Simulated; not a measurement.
# Cr3C: one candidate structure, part 3 of 4

Where does Cr3C go from the start given, Ni3Sn (D0_19) type (P6_3/mmc, No. 194)?

DFT PBE, scalar-relativistic, plane waves, PAW. The steps go on from the part before.

## 4. Full relaxation

The input, input.yaml:

```yaml
crystal:
  lattice:
    - [4.7022353356, 0.0, 0.0]
    - [-2.3511176678, 4.0722552552, 0.0]
    - [0.0, 0.0, 4.041978756]
  atoms:
    - { symbol: Cr, position: [0.8308837592, 0.6617675184, 0.25] }
    - { symbol: Cr, position: [0.1691162408, 0.8308837592, 0.75] }
    - { symbol: Cr, position: [0.3382324816, 0.1691162408, 0.25] }
    - { symbol: Cr, position: [0.1691162408, 0.3382324816, 0.75] }
    - { symbol: Cr, position: [0.8308837592, 0.1691162408, 0.25] }
    - { symbol: Cr, position: [0.6617675184, 0.8308837592, 0.75] }
    - { symbol: C, position: [0.3333333333, 0.6666666667, 0.25] }
    - { symbol: C, position: [0.6666666667, 0.3333333333, 0.75] }
basis:
  ecutwfc: 420
kpoints:
  mp_grid: { grid: [12, 12, 10] }
hamiltonian:
  xc: pbe
scf:
  occupations: { method: gaussian, width: 0.1 }
output:
  forces: true
  stress: true
  eigenvalues: true
relax:
  adjacent_minimum: "off"
  f_tol: 0.01
  max_steps: 80
  cell: { stress_tol: 0.05 }
```

Launch:

```console
$ dft run input.yaml --threads 1 --pin off --max-ram 2560MiB --backend cpu --events-out ev --progress --plain --runs-dir out
```

Log:

```text
Warning: RAYON_NUM_THREADS=1 ignored (pool sized by the plan → 1); use --threads N
Engine: dft, x86_64-unknown-linux-gnu
Pseudopotentials: kind: paw
Pseudopotential: Cr, paw, valence charge 14, recommended cutoff 420 eV (normal), Cr.paw
Pseudopotential: C, paw, valence charge 4, recommended cutoff 420 eV (normal), C.paw
Functional definition: PBE
  parameter kappa = 0.804
  parameter beta = 0.06672455060314922
  exchange = pbe_x(kappa = kappa, mu = beta*pi^2/3)
  correlation = pbe_c(beta = beta)
Crystal: 8 atoms, lattice volume = 77.399 Å³
Basis set: ecut = 420 eV, 1507 PW (Γ), exchange–correlation on 64×64×60 points (8 copies of the dense FFT grid, shifted against one another)
Bands: 56, of which v1, the nominal top of the filled ones, is band 46 counted from 1 (45 counted from 0)
Symmetry: 24 space group operations
Space group: P63/mmc (ITA 194), of the structure as read, at distance tolerance 4.3e-5 Å
k-points: 114 of 1440
Non-local potential: Cr, projectors of the file, l = 0: 3, l = 1: 2, l = 2: 3, l = 3: 1
Non-local potential: C, projectors of the file, l = 0: 2, l = 1: 2, l = 2: 1
PAW form: soft (Blöchl's): semilocal exchange-correlation on the pseudo side does not see the compensation charge
PAW one-centre angular grid: Cr, 590 points (default); XC on 64 Gauss nodes
PAW one-centre angular grid: C, 110 points (default); XC on 64 Gauss nodes
Initial density: superposition of atomic densities (neutral atoms: chi_scale 0, normalization atom), corrected by the library's trained network
Initial wavefunctions: pseudopotential atomic-orbital guess
Functional: x = pbe(κ = 0.804, μ = 0.2195149727645171), c = pbe(β = 0.06672455060314922)
SCF iter   1: F=—  HF=-20764.009486 eV  |F-HF|=—  |Δ(HF+E_count)|=         —  Δρ=7.55e-3  dr2=3.24e-2  ethr=1.77e-3  ⟨swp⟩=5.2  Hψ=20981  notcnv=0
preconditioner: auto → Kerker (q_TF=auto, 2.808 Å⁻¹)  [metal: Δε(μ)=0.003 eV  Ē_g=4.918 eV  σ=0.100 eV  W_gap=0.02  n_scr=26 (ndim 8)  ℏωp=28.0 eV  f_vac=0.000  D(μ)=6.43/eV (n_scr^D=70)]
SCF iter   2: F=—  HF=-20764.006844 eV  |F-HF|=—  |Δ(HF+E_count)|=   2.64e-3  Δρ=4.02e-3  dr2=1.17e-2  ethr=3.52e-5  ⟨swp⟩=1.8  Hψ=7834  notcnv=0
SCF iter   3: F=—  HF=-20764.006159 eV  |F-HF|=—  |Δ(HF+E_count)|=   6.85e-4  Δρ=8.93e-4  dr2=7.64e-4  ethr=1.27e-5  ⟨swp⟩=2.0  Hψ=8278  notcnv=0
SCF iter   4: F=—  HF=-20764.006009 eV  |F-HF|=—  |Δ(HF+E_count)|=   1.50e-4  Δρ=2.71e-4  dr2=6.70e-5  ethr=8.31e-7  ⟨swp⟩=2.0  Hψ=8375  notcnv=0
SCF iter   5: F=—  HF=-20764.006044 eV  |F-HF|=—  |Δ(HF+E_count)|=   3.51e-5  Δρ=1.06e-4  dr2=5.40e-6  ethr=7.28e-8  ⟨swp⟩=2.0  Hψ=8353  notcnv=0
SCF iter   6: F=—  HF=-20764.006043 eV  |F-HF|=—  |Δ(HF+E_count)|=   6.28e-7  Δρ=1.92e-5  dr2=2.08e-7  ethr=5.86e-9  ⟨swp⟩=2.0  Hψ=8162  notcnv=0
SCF iter   7: F=-20764.006043 eV  HF=-20764.006043 eV  |F-HF|=5.64e-10  |Δ(HF+E_count)|=  5.31e-10  Δρ=2.74e-6  dr2=2.71e-9  ethr=1.09e-10  ⟨swp⟩=8.1  Hψ=21349  notcnv=0
SCF 1 converged in 7 iterations: F = -20764.006043 eV  dr2 = 2.71e-9
relax step   1: F+E_penalty+E_count = -20764.00604323 eV  Δ(F+E_penalty+E_count) = +0.000e0 eV  max|allowed force component| = 4.543e-2 eV/Å  Δτ_max = 0.0000 Å  P = -0.015 GPa  Ω = 77.399 Å³  (7 SCF iters, dr2 threshold 1.00e-7 eV, accepted)
Crystal: 8 atoms, lattice volume = 77.400 Å³
Initial density: handed on by an earlier stage of this run
Initial wavefunctions: those handed on with the density
iter 1 solved again at ethr=4.37e-8 eV; its pass at ethr=3.10e-3 eV (dr2=4.02e-5 eV) is discarded
SCF iter   1: F=—  HF=-20764.006226 eV  |F-HF|=—  |Δ(HF+E_count)|=         —  Δρ=2.48e-4  dr2=4.04e-5  ethr=4.37e-8  ⟨swp⟩=2.0  Hψ=25487  notcnv=0
preconditioner: auto → Kerker (q_TF=auto, 2.808 Å⁻¹)  [metal: Δε(μ)=0.008 eV  Ē_g=4.913 eV  σ=0.100 eV  W_gap=0.05  n_scr=26 (ndim 8)  ℏωp=28.0 eV  f_vac=0.000  D(μ)=6.38/eV (n_scr^D=70)]
SCF iter   2: F=—  HF=-20764.006255 eV  |F-HF|=—  |Δ(HF+E_count)|=   2.93e-5  Δρ=1.39e-4  dr2=1.74e-5  ethr=4.37e-8  ⟨swp⟩=1.1  Hψ=6407  notcnv=0
SCF iter   3: F=—  HF=-20764.006251 eV  |F-HF|=—  |Δ(HF+E_count)|=   3.95e-6  Δρ=1.71e-5  dr2=4.67e-7  ethr=1.89e-8  ⟨swp⟩=2.0  Hψ=8594  notcnv=0
iter 4 did not close the SCF: its close was put off for the readings that it lacked (scf_convergence_deferred on its scf_iter line)
SCF iter   4: F=-20764.006251 eV  HF=-20764.006251 eV  |F-HF|=3.75e-8  |Δ(HF+E_count)|=   1.16e-7  Δρ=8.18e-6  dr2=4.69e-8  ethr=5.08e-10  ⟨swp⟩=2.0  Hψ=8687  notcnv=0
iter 5 did not close the SCF: its close was put off for the readings that it lacked (scf_convergence_deferred on its scf_iter line)
SCF iter   5: F=-20764.006251 eV  HF=-20764.006251 eV  |F-HF|=3.37e-9  |Δ(HF+E_count)|=   6.86e-9  Δρ=3.09e-6  dr2=4.66e-9  ethr=5.10e-11  ⟨swp⟩=2.9  Hψ=12316  notcnv=0
SCF iter   6: F=-20764.006251 eV  HF=-20764.006251 eV  |F-HF|=9.09e-11  |Δ(HF+E_count)|=   1.18e-9  Δρ=7.01e-7  dr2=3.07e-10  ethr=5.07e-12  ⟨swp⟩=1.0  Hψ=18046  notcnv=0
SCF 2 converged in 6 iterations: F = -20764.006251 eV  dr2 = 3.07e-10
relax step   2: F+E_penalty+E_count = -20764.00625101 eV  Δ(F+E_penalty+E_count) = -2.078e-4 eV  max|allowed force component| = 3.270e-2 eV/Å  Δτ_max = 0.0005 Å  P = -0.027 GPa  Ω = 77.400 Å³  energy of the carried Pulay correction = -2.047e-6 eV  (6 SCF iters, dr2 threshold 2.46e-7 eV, accepted)
Crystal: 8 atoms, lattice volume = 77.375 Å³
iter 1 solved again at ethr=3.52e-7 eV; its pass at ethr=3.10e-3 eV (dr2=3.24e-4 eV) is discarded
SCF iter   1: F=—  HF=-20764.006588 eV  |F-HF|=—  |Δ(HF+E_count)|=         —  Δρ=7.03e-4  dr2=3.30e-4  ethr=3.52e-7  ⟨swp⟩=2.1  Hψ=25781  notcnv=0
preconditioner: auto → Kerker (q_TF=auto, 2.808 Å⁻¹)  [metal: Δε(μ)=0.009 eV  Ē_g=4.915 eV  σ=0.100 eV  W_gap=0.05  n_scr=26 (ndim 8)  ℏωp=28.0 eV  f_vac=0.000  D(μ)=6.30/eV (n_scr^D=70)]
SCF iter   2: F=—  HF=-20764.006547 eV  |F-HF|=—  |Δ(HF+E_count)|=   4.11e-5  Δρ=3.95e-4  dr2=1.38e-4  ethr=3.52e-7  ⟨swp⟩=1.1  Hψ=6411  notcnv=0
SCF iter   3: F=—  HF=-20764.006506 eV  |F-HF|=—  |Δ(HF+E_count)|=   4.08e-5  Δρ=4.63e-5  dr2=3.65e-6  ethr=1.50e-7  ⟨swp⟩=2.0  Hψ=8602  notcnv=0
SCF iter   4: F=—  HF=-20764.006544 eV  |F-HF|=—  |Δ(HF+E_count)|=   3.78e-5  Δρ=1.72e-5  dr2=1.93e-7  ethr=3.97e-9  ⟨swp⟩=2.0  Hψ=8649  notcnv=0
iter 5 did not close the SCF: its close was put off for the readings that it lacked (scf_convergence_deferred on its scf_iter line)
SCF iter   5: F=-20764.006544 eV  HF=-20764.006544 eV  |F-HF|=3.85e-8  |Δ(HF+E_count)|=   6.81e-9  Δρ=8.43e-6  dr2=3.69e-8  ethr=2.09e-10  ⟨swp⟩=2.8  Hψ=11895  notcnv=0
SCF iter   6: F=-20764.006544 eV  HF=-20764.006544 eV  |F-HF|=1.19e-9  |Δ(HF+E_count)|=   1.16e-8  Δρ=1.83e-6  dr2=2.48e-9  ethr=4.01e-11  ⟨swp⟩=2.1  Hψ=21132  notcnv=0
SCF 3 converged in 6 iterations: F = -20764.006544 eV  dr2 = 2.48e-9
relax step   3: F+E_penalty+E_count = -20764.00654379 eV  Δ(F+E_penalty+E_count) = -2.928e-4 eV  max|allowed force component| = 5.015e-4 eV/Å  Δτ_max = 0.0015 Å  P = +0.055 GPa  Ω = 77.375 Å³  energy of the carried Pulay correction = +2.918e-5 eV  (6 SCF iters, dr2 threshold 1.31e-7 eV, accepted)
Crystal: 8 atoms, lattice volume = 77.405 Å³
iter 1 solved again at ethr=3.88e-9 eV; its pass at ethr=3.10e-3 eV (dr2=3.57e-6 eV) is discarded
SCF iter   1: F=—  HF=-20764.006474 eV  |F-HF|=—  |Δ(HF+E_count)|=         —  Δρ=6.23e-5  dr2=3.60e-6  ethr=3.88e-9  ⟨swp⟩=2.0  Hψ=28862  notcnv=0
preconditioner: auto → Kerker (q_TF=auto, 2.808 Å⁻¹)  [metal: Δε(μ)=0.008 eV  Ē_g=4.913 eV  σ=0.100 eV  W_gap=0.05  n_scr=26 (ndim 8)  ℏωp=28.0 eV  f_vac=0.000  D(μ)=6.30/eV (n_scr^D=70)]
SCF iter   2: F=—  HF=-20764.006506 eV  |F-HF|=—  |Δ(HF+E_count)|=   3.19e-5  Δρ=2.25e-5  dr2=3.82e-7  ethr=3.88e-9  ⟨swp⟩=2.0  Hψ=8691  notcnv=0
SCF iter   3: F=—  HF=-20764.006506 eV  |F-HF|=—  |Δ(HF+E_count)|=  7.60e-10  Δρ=8.38e-6  dr2=5.65e-8  ethr=4.16e-10  ⟨swp⟩=2.0  Hψ=8869  notcnv=0
SCF iter   4: F=—  HF=-20764.006506 eV  |F-HF|=—  |Δ(HF+E_count)|=   6.09e-9  Δρ=3.17e-6  dr2=8.36e-9  ethr=6.14e-11  ⟨swp⟩=2.0  Hψ=8644  notcnv=0
iter 5 did not close the SCF: its close was put off for the readings that it lacked (scf_convergence_deferred on its scf_iter line)
SCF iter   5: F=-20764.006506 eV  HF=-20764.006506 eV  |F-HF|=6.55e-11  |Δ(HF+E_count)|=   1.70e-9  Δρ=6.31e-7  dr2=2.72e-10  ethr=9.08e-12  ⟨swp⟩=2.0  Hψ=8611  notcnv=0
SCF iter   6: F=-20764.006506 eV  HF=-20764.006506 eV  |F-HF|=1.09e-11  |Δ(HF+E_count)|=  3.64e-11  Δρ=1.75e-7  dr2=2.20e-11  ethr=1.00e-12  ⟨swp⟩=1.1  Hψ=15813  notcnv=0
SCF 4 converged in 6 iterations: F = -20764.006506 eV  dr2 = 2.20e-11
relax step   4: F+E_penalty+E_count = -20764.00650622 eV  Δ(F+E_penalty+E_count) = +3.757e-5 eV  max|allowed force component| = 7.110e-4 eV/Å  Δτ_max = 0.0000 Å  P = -0.056 GPa  Ω = 77.405 Å³  energy of the carried Pulay correction = -8.317e-6 eV  (6 SCF iters, dr2 threshold 8.16e-9 eV, rejected (line search))
Crystal: 8 atoms, lattice volume = 77.390 Å³
iter 1 solved again at ethr=1.13e-9 eV; its pass at ethr=3.10e-3 eV (dr2=1.04e-6 eV) is discarded
SCF iter   1: F=—  HF=-20764.006495 eV  |F-HF|=—  |Δ(HF+E_count)|=         —  Δρ=3.37e-5  dr2=1.04e-6  ethr=1.13e-9  ⟨swp⟩=2.0  Hψ=28794  notcnv=0
preconditioner: auto → Kerker (q_TF=auto, 2.808 Å⁻¹)  [metal: Δε(μ)=0.008 eV  Ē_g=4.914 eV  σ=0.100 eV  W_gap=0.05  n_scr=26 (ndim 8)  ℏωp=28.0 eV  f_vac=0.000  D(μ)=6.30/eV (n_scr^D=70)]
SCF iter   2: F=—  HF=-20764.006528 eV  |F-HF|=—  |Δ(HF+E_count)|=   3.23e-5  Δρ=1.34e-5  dr2=1.59e-7  ethr=1.13e-9  ⟨swp⟩=2.0  Hψ=8606  notcnv=0
SCF iter   3: F=—  HF=-20764.006528 eV  |F-HF|=—  |Δ(HF+E_count)|=   1.23e-8  Δρ=4.89e-6  dr2=2.88e-8  ethr=1.73e-10  ⟨swp⟩=2.0  Hψ=8771  notcnv=0
SCF iter   4: F=—  HF=-20764.006528 eV  |F-HF|=—  |Δ(HF+E_count)|=   2.87e-9  Δρ=1.72e-6  dr2=2.93e-9  ethr=3.14e-11  ⟨swp⟩=2.0  Hψ=8613  notcnv=0
SCF iter   5: F=—  HF=-20764.006528 eV  |F-HF|=—  |Δ(HF+E_count)|=  6.69e-10  Δρ=4.01e-7  dr2=9.86e-11  ethr=3.18e-12  ⟨swp⟩=2.0  Hψ=8633  notcnv=0
SCF iter   6: F=-20764.006528 eV  HF=-20764.006528 eV  |F-HF|=0.00e0  |Δ(HF+E_count)|=  1.46e-11  Δρ=1.05e-7  dr2=6.71e-12  ethr=1.00e-12  ⟨swp⟩=4.0  Hψ=19217  notcnv=0
SCF 5 converged in 6 iterations: F = -20764.006528 eV  dr2 = 6.71e-12
relax step   5: F+E_penalty+E_count = -20764.00652779 eV  Δ(F+E_penalty+E_count) = +1.600e-5 eV  max|allowed force component| = 6.007e-5 eV/Å  Δτ_max = 0.0000 Å  P = -0.000 GPa  Ω = 77.390 Å³  energy of the carried Pulay correction = +1.047e-5 eV  (6 SCF iters, accepted)
Initial wavefunctions: pseudopotential atomic-orbital guess (no wavefunctions were taken with the density)
iter 1 solved again at ethr=1.06e-7 eV; its pass at ethr=3.10e-3 eV (dr2=9.77e-5 eV) is discarded
SCF iter   1: F=—  HF=-20764.006467 eV  |F-HF|=—  |Δ(HF+E_count)|=         —  Δρ=5.08e-6  dr2=2.01e-9  ethr=1.06e-7  ⟨swp⟩=3.1  Hψ=36365  notcnv=0
eigensolver tolerance schedule: the retry pair's looser diagonalisation over-reported the residual by 48485.08 of it (diagonalisation noise at an unbounded share of the residual, at the tolerance the schedule requests for it); recorded, not acted on — ethr = c·dr2/N_el stays at c = 1.0e-1
SCF iter   2: F=—  HF=-20764.006501 eV  |F-HF|=—  |Δ(HF+E_count)|=   3.39e-5  Δρ=2.77e-6  dr2=6.00e-10  ethr=2.19e-12  ⟨swp⟩=3.0  Hψ=13234  notcnv=0
iter 3 did not close the SCF: its close was put off for the readings that it lacked (scf_convergence_deferred on its scf_iter line)
SCF iter   3: F=-20764.006501 eV  HF=-20764.006501 eV  |F-HF|=3.27e-11  |Δ(HF+E_count)|=   3.61e-9  Δρ=5.30e-7  dr2=4.83e-11  ethr=1.00e-12  ⟨swp⟩=2.1  Hψ=8710  notcnv=0
iter 4 did not close the SCF: its close was put off for the readings that it lacked (scf_convergence_deferred on its scf_iter line)
SCF iter   4: F=-20764.006501 eV  HF=-20764.006501 eV  |F-HF|=0.00e0  |Δ(HF+E_count)|=  6.18e-11  Δρ=1.45e-7  dr2=4.72e-12  ethr=1.00e-12  ⟨swp⟩=1.0  Hψ=6384  notcnv=0
iter 5 did not close the SCF: its close was put off for the readings that it lacked (scf_convergence_deferred on its scf_iter line)
SCF iter   5: F=-20764.006501 eV  HF=-20764.006501 eV  |F-HF|=7.28e-12  |Δ(HF+E_count)|=    0.00e0  Δρ=6.28e-8  dr2=8.97e-13  ethr=1.00e-12  ⟨swp⟩=1.0  Hψ=6384  notcnv=0
iter 6 did not close the SCF: its close was put off for the readings that it lacked (scf_convergence_deferred on its scf_iter line)
SCF iter   6: F=-20764.006501 eV  HF=-20764.006501 eV  |F-HF|=0.00e0  |Δ(HF+E_count)|=    0.00e0  Δρ=1.52e-8  dr2=4.81e-14  ethr=1.00e-12  ⟨swp⟩=1.0  Hψ=6384  notcnv=0
SCF iter   7: F=-20764.006501 eV  HF=-20764.006501 eV  |F-HF|=3.64e-12  |Δ(HF+E_count)|=  3.64e-12  Δρ=3.36e-9  dr2=2.70e-15  ethr=1.00e-12  ⟨swp⟩=1.0  Hψ=13224  notcnv=0
SCF 6 converged in 7 iterations: F = -20764.006501 eV  dr2 = 2.70e-15
relax step   6: F+E_penalty+E_count = -20764.00650085 eV  Δ(F+E_penalty+E_count) = +2.694e-5 eV  max|allowed force component| = 7.197e-5 eV/Å  Δτ_max = 0.0000 Å  P = -0.000 GPa  Ω = 77.390 Å³  stress off target by 6.92e-3 GPa  SCF on the basis re-selected at this cell (its energy is not comparable with the rows above)  (7 SCF iters)
basis re-selected at this cell: Δ(F+E_penalty+E_count) = +2.694e-5 eV, ΔP = -0.000 GPa vs the last step (what re-selecting the basis moved, of the pressure what is left beyond the Pulay correction that the steps carried, after the strain that the cell walked since its last selection, with what the two solves' SCF thresholds leave and, on support functions, any second-order correction that the steps lacked; it is no measure of the basis error at this ecutwfc). This SCF's stress stands 6.92e-3 GPa from its target on what of the cell is left free (relax.cell.stress_tol is 5.00e-2 GPa) and its largest allowed force component is 7.20e-5 eV/Å (relax.f_tol is 1.00e-2 eV/Å): within both
SCF converged after 7 iterations
Free energy (F): -20764.006501 eV
Harris-Foulkes:  -20764.006501 eV  (|F-HF|=3.64e-12)
Internal energy: -20763.974978 eV  (E = F + TS)
E sigma→0 (E₀):  -20763.990740 eV
Entropy (-TS):   -0.031523 eV (-3.940 meV/atom)
Fermi energy:    19.901937 eV
--- Per-component energies (eV) ---
  E_band       = -746.479594
  E_kinetic    = 2249.541365
  E_local      = -7489.901092  (includes V_loc(G=0)·N_el)
  E_nonlocal   = 535.732033
  E_hartree    = 3309.224568
  E_xc         = -937.755591
  E_vxc        = -1193.485895  (∫ρ·V_xc dr)
  E_paw        = -7377.838372  (= ΣΔE_a)
  E_vpaw       = -1466.817459  (= ΣTr[D̂ρ^β])
  E_aug_tail   = 0.002321  (compensation charges beyond the density's cutoff)
  E_ewald      = -11052.980209
  E_smearing   = -0.031523  (= −TS)
  E_closure    = -0.000000  (closes the sum)
  Σ components = -20764.006501   (vs F -20764.006501, Δ=0.00e0)
--- Forces (eV/Å), atoms counted from 1 ---
  atom   1  Cr    -0.00000000     0.00007197    -0.00000000
  atom   2  Cr    -0.00006233     0.00003598    -0.00000000
  atom   3  Cr    -0.00006233    -0.00003598     0.00000000
  atom   4  Cr     0.00000000    -0.00007197     0.00000000
  atom   5  Cr     0.00006233    -0.00003598     0.00000000
  atom   6  Cr     0.00006233     0.00003598    -0.00000000
  atom   7  C      0.00000000     0.00000000    -0.00000000
  atom   8  C     -0.00000000    -0.00000000     0.00000000
  max |Σ_I F_I| component: 5.78e-18 eV/Å
--- Stress (GPa, compression-positive) ---
       -0.003908       0.000000      -0.000000
       -0.000000      -0.003908      -0.000000
       -0.000000      -0.000000       0.006921
  P = ⅓ Tr σ = -0.0003 GPa (-0.003 kbar)
--- Band table (eV; the first three rows and the last of 114) ---
  k-point 0: bands = ["-52.0296", "-51.8296", "-51.7422", "-51.7422", "-51.6483", "-51.6483", "-24.0301", "-23.8152", "-23.7167", "-23.6119", "-23.6119", "-23.5276", "-23.5276", "-23.2966", "-23.2966", "-23.0605", "-22.8803", "-22.8803", "-22.8140", "-22.8006", "-22.6390", "-22.6390", "-22.6371", "-22.6371", "6.7856", "8.5091", "13.9891", "14.8184", "15.3213", "15.3213", "15.5567", "15.5567", "15.8031", "16.0313", "16.3377", "16.3377", "16.9452", "16.9452", "17.2799", "18.1893", "18.2638", "18.2638", "18.8402", "18.8402", "19.0969", "20.7283", "20.7283", "20.8928", "20.8928", "20.9472", "21.1036", "21.4634", "21.4634", "21.5663", "21.5663", "21.5873"]
  k-point 1: bands = ["-52.0248", "-51.8346", "-51.7399", "-51.7399", "-51.6506", "-51.6506", "-24.0273", "-23.8402", "-23.6755", "-23.6303", "-23.6303", "-23.5404", "-23.5404", "-23.2651", "-23.2651", "-23.0542", "-22.8796", "-22.8796", "-22.8344", "-22.8071", "-22.6388", "-22.6388", "-22.6376", "-22.6376", "6.8479", "8.4793", "14.1096", "14.5716", "15.3237", "15.3237", "15.6318", "15.6318", "15.6639", "16.1962", "16.3781", "16.3781", "16.8510", "16.8510", "17.2415", "18.2372", "18.2372", "18.3863", "18.8611", "18.8611", "19.1662", "20.7651", "20.7651", "20.8518", "20.8518", "20.9271", "20.9703", "21.3333", "21.3333", "21.3912", "21.3912", "21.8682"]
  k-point 2: bands = ["-52.0108", "-51.8490", "-51.7333", "-51.7333", "-51.6573", "-51.6573", "-24.0188", "-23.8780", "-23.6659", "-23.6659", "-23.5906", "-23.5741", "-23.5741", "-23.1919", "-23.1919", "-23.0361", "-22.8937", "-22.8804", "-22.8804", "-22.8259", "-22.6389", "-22.6389", "-22.6388", "-22.6388", "7.0240", "8.3954", "14.1309", "14.3878", "15.3413", "15.3413", "15.3656", "15.8460", "15.8460", "16.4460", "16.4933", "16.4933", "16.6146", "16.6146", "17.1700", "18.1567", "18.1567", "18.8610", "18.8610", "18.8782", "19.3704", "20.3482", "20.7440", "20.7440", "20.7715", "20.7715", "20.9912", "21.2527", "21.2527", "21.2653", "21.2653", "22.1295"]
  k-point 113: bands = ["-51.8343", "-51.8343", "-51.7932", "-51.7932", "-51.6955", "-51.6955", "-23.6187", "-23.6187", "-23.5718", "-23.5718", "-23.4956", "-23.4956", "-23.2511", "-23.2511", "-23.2059", "-23.2059", "-23.0452", "-23.0452", "-22.9626", "-22.9626", "-22.8586", "-22.8586", "-22.7488", "-22.7488", "8.5064", "8.5064", "13.3322", "13.3322", "14.4729", "14.4729", "15.5386", "15.5386", "16.0781", "16.0781", "17.4271", "17.4271", "17.5211", "17.5211", "17.8324", "17.8324", "18.5430", "18.5430", "19.2827", "19.2827", "19.5769", "19.5769", "19.8558", "19.8558", "20.3023", "20.3023", "21.1878", "21.1878", "21.2413", "21.2413", "21.5015", "21.5015"]
--- Relaxed structure (5 steps of the walk, 4 accepted, 1 SCFs on fresh bases) ---
  F+E_penalty+E_count = -20764.00650085 eV   max|allowed force component| = 7.197e-5 eV/Å   (the final SCF, on the basis selected at the relaxed cell)
  cell:  # Å, volume = 77.3900 Å³
    - [4.698066771985415, 0.0, -5.1155904219024855e-33]
    - [-2.3490333859927075, 4.068645173214923, 1.6376260178973804e-33]
    - [-4.4010988059989785e-33, -9.133278974835754e-34, 4.048704591363594]
  atoms:
    - { symbol: Cr, position: [0.830639934497784, 0.661279868995568, 0.25] }
    - { symbol: Cr, position: [0.16936006550221605, 0.8306399344977841, 0.75] }
    - { symbol: Cr, position: [0.338720131004432, 0.169360065502216, 0.25] }
    - { symbol: Cr, position: [0.169360065502216, 0.338720131004432, 0.75] }
    - { symbol: Cr, position: [0.830639934497784, 0.169360065502216, 0.25] }
    - { symbol: Cr, position: [0.661279868995568, 0.8306399344977841, 0.75] }
    - { symbol: C, position: [0.33333333333333337, 0.6666666666666669, 0.25] }
    - { symbol: C, position: [0.6666666666666667, 0.33333333333333337, 0.75] }
```

Run time: 97 s. Hardware: 1 thread of Intel Xeon 6975P-C (Granite Rapids), shared host; peak memory 0.68 GiB.

Relaxation path:

```
step  energy from step 1 (eV/cell)  largest force component (eV/Å)  pressure (GPa)  volume (Å³)
   1                        0.0000                          0.0454           -0.02        77.40
   2                       -0.0002                          0.0327           -0.03        77.40
   3                       -0.0005                          0.0005            0.06        77.37
   4                       -0.0005                          0.0007           -0.06        77.41
   5                       -0.0005                          0.0001            0.00        77.39
   6                       -0.0005                          0.0001            0.00        77.39
```

Step 1 is the start. Step 6 repeats the geometry before it on a plane-wave basis chosen anew for that cell, so its energy need not be comparable with the rows above. Step 4 was tried and not accepted.

|  | before | after | change |
| --- | --- | --- | --- |
| a (Å) | 4.702 | 4.698 | -0.1 % |
| b (Å) | 4.702 | 4.698 | -0.1 % |
| c (Å) | 4.042 | 4.049 | +0.2 % |
| volume (Å³/atom) | 9.67 | 9.67 | 0.0 % |
| shortest distance (Å) | 2.317 | 2.311 | -0.2 % |
| space group (0.01 Å) | P6_3/mmc | P6_3/mmc | same |

Forces and stress were held to the start's 24 operations: a distortion of lower symmetry was not tested.

(Part 3 of 4 ends here.)
